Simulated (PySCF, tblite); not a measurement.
# C3H7ClO2Si2: geometry, infrared bands and NMR shifts

What infrared bands and NMR shifts should C3H7ClO2Si2 (`C=C1CO[Si@@]1(Cl)O[SiH3]`) show?

Programs: tblite 0.8.0 and PySCF 2.14.0, with density-fitted response routines of our own. Each step states its level of theory. These are calculated values for one molecule in the gas phase, unless marked as measured. Atoms are numbered from 0 throughout.

## Step 1: The molecule as given

15 atoms, charge 0, multiplicity 1; geometry from: force field or distance geometry start.

Bonds of the start (Å): C0–C1 1.32, C1–C2 1.48, C2–O3 1.39, O3–Si4 1.73, Si4–Cl5 2.06, Si4–O6 1.69, O6–Si7 1.71, Si4–C1 1.83, C0–H8 1.09, C0–H9 1.11, C2–H10 1.11, C2–H11 1.11, Si7–H12 1.47, Si7–H13 1.48, Si7–H14 1.46.

## Step 2: Relaxing the molecule with GFN2-xTB

Job settings and geometry (Å):

```
{"job": {"kind": "relax", "xc": "GFN2-xTB", "basis": "xTB"}, "charge": 0, "multiplicity": 1}
C     -2.620900     0.138200     0.677200
C     -1.596300     0.233500    -0.147600
C     -1.137400     1.003900    -1.324900
O     -0.767200    -0.211200    -1.896700
Si     0.046100    -0.532100    -0.399200
Cl     0.250600    -2.518600     0.122800
O      1.405600     0.471200    -0.281900
Si     2.861800    -0.356500     0.070400
H     -2.575400    -0.599100     1.481700
H     -3.527300     0.776100     0.577000
H     -1.943500     1.540300    -1.869800
H     -0.279200     1.635200    -1.024000
H      3.304000     0.083900     1.403400
H      3.853000     0.147000    -0.906100
H      2.721900    -1.803800    -0.009900
```

Started as:

```console
OMP_NUM_THREADS=1 python probes_run.py task.json out
```

The driver reads the jobs from task.json and runs them one after another.

The log of the run:

```text
step      E/eV     max force
  0    -712.52076    4.024
  1    -713.05544    2.600
  2    -713.52640    2.904
  3    -713.74555    1.733
  4    -713.85440    0.994
  5    -713.97591    0.912
  6    -714.04802    0.863
  7    -714.16993    0.869
  8    -714.22925    0.600
  9    -714.26606    0.519
 10    -714.30702    0.582
 11    -714.36400    0.803
 12    -714.42507    0.884
 13    -714.47785    0.694
 14    -714.51510    0.343
 15    -714.54305    0.465
 16    -714.57668    0.524
 17    -714.60933    0.422
 18    -714.63420    0.390
 19    -714.65530    0.341
 20    -714.67052    0.459
 21    -714.68357    0.329
 22    -714.69452    0.267
 23    -714.70841    0.272
 24    -714.71572    0.270
 25    -714.72584    0.242
 26    -714.73045    0.191
 27    -714.73473    0.162
 28    -714.73871    0.148
 29    -714.74315    0.149
 30    -714.74703    0.176
 31    -714.75053    0.171
 32    -714.75432    0.140
 33    -714.75902    0.161
 34    -714.76392    0.162
 35    -714.76773    0.139
 36    -714.77028    0.124
 37    -714.77247    0.112
 38    -714.77496    0.108
 39    -714.77758    0.114
 40    -714.77997    0.157
 41    -714.78201    0.130
 42    -714.78406    0.119
 43    -714.78627    0.097
 44    -714.78766    0.105
 45    -714.78870    0.106
 46    -714.78985    0.090
 47    -714.79107    0.069
 48    -714.79214    0.067
 49    -714.79291    0.068
 50    -714.79356    0.066
 51    -714.79428    0.082
 52    -714.79500    0.056
 53    -714.79554    0.054
 54    -714.79592    0.048
 55    -714.79627    0.051
 56    -714.79668    0.059
 57    -714.79709    0.047
 58    -714.79741    0.039
 59    -714.79765    0.041
 60    -714.79785    0.039
 61    -714.79804    0.037
 62    -714.79823    0.032
 63    -714.79843    0.042
 64    -714.79867    0.050
 65    -714.79895    0.044
 66    -714.79925    0.048
 67    -714.79960    0.055
 68    -714.80000    0.054
 69    -714.80046    0.066
 70    -714.80096    0.070
 71    -714.80149    0.052
 72    -714.80204    0.055
 73    -714.80254    0.045
 74    -714.80295    0.044
 75    -714.80333    0.043
 76    -714.80372    0.043
 77    -714.80414    0.050
 78    -714.80457    0.044
 79    -714.80494    0.039
 80    -714.80520    0.035
 81    -714.80538    0.027
 82    -714.80556    0.048
 83    -714.80576    0.030
 84    -714.80600    0.029
 85    -714.80615    0.028
 86    -714.80623    0.027
 87    -714.80629    0.020
 88    -714.80636    0.017
 89    -714.80646    0.023
 90    -714.80657    0.036
 91    -714.80669    0.038
 92    -714.80680    0.029
 93    -714.80686    0.013
 94    -714.80690    0.009
```

Along the way: (not every step is listed)

| step | energy from step 0 (eV) | largest force (eV/Å) |
| --- | --- | --- |
| 0 | 0.0000 | 4.0242 |
| 1 | -0.5347 | 2.6002 |
| 2 | -1.0056 | 2.9038 |
| 3 | -1.2248 | 1.7335 |
| 4 | -1.3336 | 0.9943 |
| 5 | -1.4552 | 0.9115 |
| 6 | -1.5273 | 0.8630 |
| 7 | -1.6492 | 0.8691 |
| 8 | -1.7085 | 0.6002 |
| 16 | -2.0559 | 0.5241 |
| 24 | -2.1950 | 0.2696 |
| 32 | -2.2336 | 0.1401 |
| 40 | -2.2592 | 0.1569 |
| 48 | -2.2714 | 0.0668 |
| 56 | -2.2759 | 0.0585 |
| 64 | -2.2779 | 0.0499 |
| 72 | -2.2813 | 0.0547 |
| 80 | -2.2844 | 0.0350 |
| 88 | -2.2856 | 0.0170 |
| 89 | -2.2857 | 0.0226 |
| 90 | -2.2858 | 0.0355 |
| 91 | -2.2859 | 0.0380 |
| 92 | -2.2860 | 0.0288 |
| 93 | -2.2861 | 0.0132 |
| 94 | -2.2861 | 0.0095 |

Close pairs (by a distance rule), those that changed most:

| bond | before (Å) | after (Å) | change (Å) |
| --- | --- | --- | --- |
| Si4–O6 | 1.694 | 1.604 | -0.090 |
| O6–Si7 | 1.712 | 1.634 | -0.078 |
| O3–Si4 | 1.734 | 1.656 | -0.078 |
| Si4–Cl5 | 2.064 | 1.996 | -0.068 |
| C1–Si4 | 1.829 | 1.885 | +0.055 |
| C2–O3 | 1.393 | 1.435 | +0.042 |
| C0–H9 | 1.113 | 1.080 | -0.033 |
| C1–C2 | 1.480 | 1.504 | +0.024 |

The next job starts from the end point, and lists it.

## Step 3: Vibrational analysis with GFN2-xTB

Job settings and geometry (Å):

```
{"job": {"kind": "ir", "xc": "GFN2-xTB", "basis": "xTB"}, "charge": 0, "multiplicity": 1}
C     -2.338866     0.447088     0.901254
C     -1.499591     0.261341    -0.097096
C     -1.417671     0.916137    -1.448703
O     -0.286001     0.209262    -1.977682
Si     0.000159    -0.737432    -0.649019
Cl    -0.093434    -2.692136    -1.041777
O      1.373853    -0.436064     0.121435
Si     2.994398    -0.436911     0.327821
H     -2.264071    -0.118327     1.813856
H     -3.134501     1.174747     0.845833
H     -2.285815     0.737733    -2.085408
H     -1.196008     1.983815    -1.414079
H      3.133860     0.170347     1.646876
H      3.579215     0.358571    -0.747375
H      3.430059    -1.830181     0.276498
```

The log of the run:

```text
mode    cm-1     km/mol
  1     -19.2      0.68
  2      34.4      0.52
  3      45.1      1.92
  4      77.2      1.50
  5     106.8      0.15
  6     173.9     10.80
  7     186.5     10.63
  8     228.6     17.31
  9     329.5     29.29
 10     370.9     40.92
 11     408.2      5.58
 12     585.6     71.38
 13     594.3     68.77
 14     606.1      4.40
 15     625.9     80.19
 16     666.8     62.53
 17     690.8     62.87
 18     750.1    199.29
 19     771.6    222.00
 20     804.3    532.66
 21     839.4    175.42
 22     910.2     24.50
 23     931.1      8.67
 24     974.6      5.14
 25    1004.1    100.06
 26    1103.1    685.29
 27    1125.4     10.62
 28    1141.7     30.37
 29    1245.9      7.75
 30    1405.7      1.01
 31    1451.8      1.66
 32    1749.2      5.42
 33    2272.6    320.17
 34    2286.0    283.08
 35    2298.0    110.75
 36    2952.1     35.20
 37    2968.7     42.72
 38    3073.7     35.53
 39    3123.2     19.58
```

Which atoms move in the most intense modes:

| cm⁻¹ | km/mol | atoms |
| --- | --- | --- |
| 750 | 199.3 | H12 61 %, H13 17 %, H14 16 % |
| 772 | 222.0 | H14 46 %, H13 45 % |
| 804 | 532.7 | H12 31 %, H14 28 %, H13 26 %, Si7 12 % |
| 839 | 175.4 | O3 54 %, Si4 27 % |
| 1103 | 685.3 | O6 72 %, Si4 16 % |
| 2273 | 320.2 | H14 69 %, H13 27 % |
| 2286 | 283.1 | H13 54 %, H12 24 %, H14 19 % |
| 2298 | 110.8 | H12 73 %, H13 16 % |

## Step 4: Shielding tensors: PBE0/pcSseg-1

The job, as its differences from that of step 3:

```diff
@@ -1,2 +1,2 @@
-{"job": {"kind": "ir", "xc": "GFN2-xTB", "basis": "xTB"}, "charge": 0, "multiplicity": 1}
+{"job": {"kind": "nmr", "xc": "PBE0", "basis": "pcSseg-1"}, "charge": 0, "multiplicity": 1}
 C     -2.338866     0.447088     0.901254
```

Method: GIAO PBE0/pcSseg-1 NMR shielding, non-relativistic, gas phase.

The log of the run:

```text
coarse grid: 14648 points
cycle   1  E = -1307.2794553125  dE =  1.262e+00  |g| = 9.800e-01  |ddm| = 3.747e+00
cycle   2  E = -1307.0352696702  dE =  2.442e-01  |g| = 1.515e+00  |ddm| = 2.002e+00
cycle   3  E = -1307.4487854595  dE = -4.135e-01  |g| = 1.329e-01  |ddm| = 1.397e+00
cycle   4  E = -1307.4524249762  dE = -3.640e-03  |g| = 4.421e-02  |ddm| = 1.680e-01
cycle   5  E = -1307.4528869519  dE = -4.620e-04  |g| = 7.629e-03  |ddm| = 4.730e-02
cycle   6  E = -1307.4529000385  dE = -1.309e-05  |g| = 2.347e-03  |ddm| = 1.041e-02
cycle   7  E = -1307.4529009501  dE = -9.116e-07  |g| = 9.313e-04  |ddm| = 2.610e-03
final grid: 129248 points
cycle   8  E = -1307.5187496323  dE = -1.872e-05  |g| = 1.152e-02  |ddm| = 2.096e-02
cycle   9  E = -1307.5187186231  dE =  3.101e-05  |g| = 1.735e-02  |ddm| = 2.034e-02
cycle  10  E = -1307.5187733924  dE = -5.477e-05  |g| = 1.216e-03  |ddm| = 1.332e-02
cycle  11  E = -1307.5187736749  dE = -2.825e-07  |g| = 2.414e-04  |ddm| = 1.142e-03
cycle  12  E = -1307.5187736879  dE = -1.303e-08  |g| = 6.382e-05  |ddm| = 2.531e-04
cycle  13  E = -1307.5187736887  dE = -7.053e-10  |g| = 3.163e-05  |ddm| = 7.683e-05
cycle  14  E = -1307.5187736889  dE = -2.206e-10  |g| = 7.230e-06  |ddm| = 2.822e-05
converged SCF energy = -1307.5187736889

GIAO shielding tensors (ppm)
atom      isotropic    diamagn.    paramagn.     s11        s22        s33       span
  0 C       59.023     254.584    -195.561    -52.467     61.168    168.369    220.836
  1 C       19.570     262.207    -242.637    -65.153     20.427    103.435    168.588
  2 C      116.597     248.670    -132.074     97.545    102.075    150.170     52.625
  3 O      215.955     398.067    -182.112    152.505    182.589    312.771    160.266
  4 Si     389.413     880.423    -491.010    367.936    393.725    406.577     38.641
  5 Cl     871.051    1149.122    -278.071    777.347    813.114   1022.691    245.344
  6 O      262.010     399.493    -137.483    217.694    282.294    286.042     68.349
  7 Si     390.062     879.694    -489.631    355.939    361.833    452.415     96.476
  8 H       25.879      31.852      -5.973     22.454     24.961     30.221      7.767
  9 H       25.900      29.309      -3.409     22.898     25.067     29.736      6.839
 10 H       26.957      28.448      -1.490     23.389     25.650     31.833      8.444
 11 H       26.993      30.255      -3.262     23.312     25.625     32.042      8.730
 12 H       26.606      29.309      -2.703     22.773     25.015     32.031      9.258
 13 H       26.490      28.836      -2.346     22.730     25.106     31.634      8.904
 14 H       26.437      28.419      -1.981     22.522     25.570     31.220      8.697
```

It took 66 s on 1 thread of Arm Neoverse N1, shared host; peak memory 0.85 GiB.

The references, computed at this level on geometries of the same kind, shield at (ppm): ¹H TMS 31.72, ¹³C TMS 186.9, ²⁹Si TMS 349.2, ¹⁷O H2O 336.1, ³⁵Cl HCl 950. Their shielding less the atom's gives the shift. The references are single molecules in the gas phase, so shifts against H2O, NH3 or PH3 are not on the usual liquid scales. Atoms listed in one row are averaged.

| atoms | environment | σ (ppm) | δ (ppm) | δ scaled to CDCl3 |
| --- | --- | --- | --- | --- |
| C1 | fully substituted alkene carbon | 19.6 | 167.4 | 161.4 |
| C0 | terminal =CH2 carbon | 59.0 | 127.9 | 122.9 |
| C2 | allylic sp3 CH2 bonded to O | 116.6 | 70.3 | 66.7 |
| H8 | hydrogen on a terminal =CH2 carbon | 25.88 | 5.84 | 5.61 |
| H9 | hydrogen on a terminal =CH2 carbon | 25.90 | 5.82 | 5.59 |
| H12, H13, H14 | hydrogen on a silicon bonded to O | 26.51 | 5.21 | – |
| H10 | hydrogen on an allylic sp3 CH2 bonded to O | 26.96 | 4.76 | 4.59 |
| H11 | hydrogen on an allylic sp3 CH2 bonded to O | 26.99 | 4.72 | 4.56 |
| O3 | oxygen bonded to C, Si, in a 4-membered ring | 216.0 | 120.1 | – |
| O6 | oxygen bonded to 2 Si | 262.0 | 74.1 | – |
| Si4 | silicon bonded to C, Cl, 2 O, in a 4-membered ring | 389.4 | -40.3 | – |
| Si7 | silicon bonded to O, 3 H | 390.1 | -40.9 | – |
| Cl5 | chlorine bonded to Si | 871 | 79 | – |

The scaled column applies a straight-line fit of computed shieldings to shifts measured in CDCl3, with any fitted terms for Cl, Br or S neighbours (root-mean-square error 0.16 ppm for H, 1.9 ppm for C).

The run also stored atomic charges by several schemes (e):

| atoms | Mulliken | IAO | Hirshfeld | ESP fit |
| --- | --- | --- | --- | --- |
| C0 | -0.05 | -0.29 | -0.09 | -0.47 |
| C1 | -0.59 | -0.30 | -0.10 | -0.09 |
| C2 | 0.12 | -0.06 | 0.00 | 0.03 |
| O3 | -0.58 | -0.68 | -0.26 | -0.44 |
| Si4 | 1.18 | 1.39 | 0.47 | 0.65 |
| Cl5 | -0.29 | -0.29 | -0.10 | -0.17 |
| O6 | -0.70 | -0.87 | -0.30 | -0.40 |
| Si7 | 0.73 | 0.89 | 0.41 | 0.64 |

Mayer bond orders: C0–C1 1.95, C1–C2 1.04, C2–O3 0.90, O3–Si4 1.05, Si4–Cl5 1.04, Si4–O6 1.04, O6–Si7 0.87, Si4–C1 0.83.

Ring of atoms C1, C2, O3, Si4: NICS(0) -3.4, NICS(1) -2.0, NICS(1)zz -1.4 ppm.

The fields below are evaluated on a grid from the run's orbitals.

Frontier orbitals at PBE0/pcSseg-1, with the share of their density that lies nearest to each atom:

| orbital | energy (eV) | lies on |
| --- | --- | --- |
| HOMO | -7.89 | C0, C1 about 28 % each; O3 9 %; H10, H11 about 8 % each |
| LUMO | -0.66 | C0, C1 about 29 % each; Si4 9 %; H8, H9 about 8 % each |

ELF in a plane through or near 6 of the atoms.

Values, 10 rows by 14 columns:
```
0.00 0.00 0.00 0.00 0.00 0.00 0.00 0.00 0.00 0.00 0.00 0.00 0.00 0.00
0.00 0.00 0.00 0.00 0.00 0.00 0.00 0.00 0.00 0.03 0.00 0.00 0.00 0.00
0.00 0.00 0.00 0.01 0.01 0.00 0.00 0.00 0.84 0.98 0.13 0.00 0.00 0.00
0.00 0.00 0.02 0.24 0.11 0.11 0.05 0.02 0.35 0.71 0.68 0.48 0.00 0.00
0.00 0.03 0.62 0.47 0.13 0.84 0.60 0.64 0.58 0.79 0.71 0.45 0.00 0.00
0.00 0.03 0.57 0.34 0.13 0.79 0.60 0.22 0.66 0.67 0.03 0.00 0.00 0.00
0.00 0.00 0.03 0.38 0.11 0.13 0.23 0.82 0.69 0.94 0.97 0.03 0.00 0.00
0.00 0.00 0.00 0.05 0.02 0.00 0.29 0.90 0.54 0.81 0.99 0.02 0.00 0.00
0.00 0.00 0.00 0.00 0.00 0.00 0.01 0.23 0.06 0.00 0.01 0.00 0.00 0.00
0.00 0.00 0.00 0.00 0.00 0.00 0.00 0.00 0.00 0.00 0.00 0.00 0.00 0.00
```
The map spans 12.8 Å across and 9.8 Å up, centred on the molecule. Atoms in the plane (x, y in Å): C0 (2.3, 1.4), C1 (1.5, 0.3), O3 (0.5, -1.7), O6 (-1.5, 0.2), H8 (2.0, 2.3), H10 (2.6, -1.6).

On the surface of density 0.002 e/bohr³ the electrostatic potential runs from -1.47 V near O3 to 1.49 V near H12.

## Step 5: Outcome

| quantity | value |
| --- | --- |
| strongest single infrared mode (GFN2-xTB) | 1103 cm⁻¹, 685 km/mol |
| zero-point energy (GFN2-xTB) | 58.5 kcal/mol |
| ¹³C shifts against TMS (PBE0/pcSseg-1) | 167.4, 127.9, 70.3 ppm |
| ¹H shifts against TMS (PBE0/pcSseg-1) | 5.84, 5.82, 5.21, 4.76, 4.72 ppm |
| ¹⁷O shifts against H2O (PBE0/pcSseg-1) | 120.1, 74.1 ppm |
| ²⁹Si shifts against TMS (PBE0/pcSseg-1) | -40.3, -40.9 ppm |
| ³⁵Cl shifts against HCl (PBE0/pcSseg-1) | 79 ppm |
| surface potential, least and greatest | -1.47 V and 1.49 V |

In words: The optimisation took 94 steps and gained 2.286 eV; among the bonded pairs, Si4–O6 changed most, from 1.694 to 1.604 Å. The lowest mode is slightly imaginary (19i cm⁻¹), a soft motion within the noise of the Hessian, so the minimum is not strictly shown. The strongest single mode, at 1103 cm⁻¹, moves mainly O6. GFN2-xTB is a fitted tight-binding method: band positions and strengths are rough. Its intensities can rank the bands wrongly. At PBE0/pcSseg-1: The largest span, 245 ppm, is at Cl5, where the paramagnetic term is -278 ppm. By nearest atom (PBE0/pcSseg-1), the HOMO sits on C0, C1 about 28 % each; O3 9 % and the LUMO on C0, C1 about 29 % each; Si4 9 %.
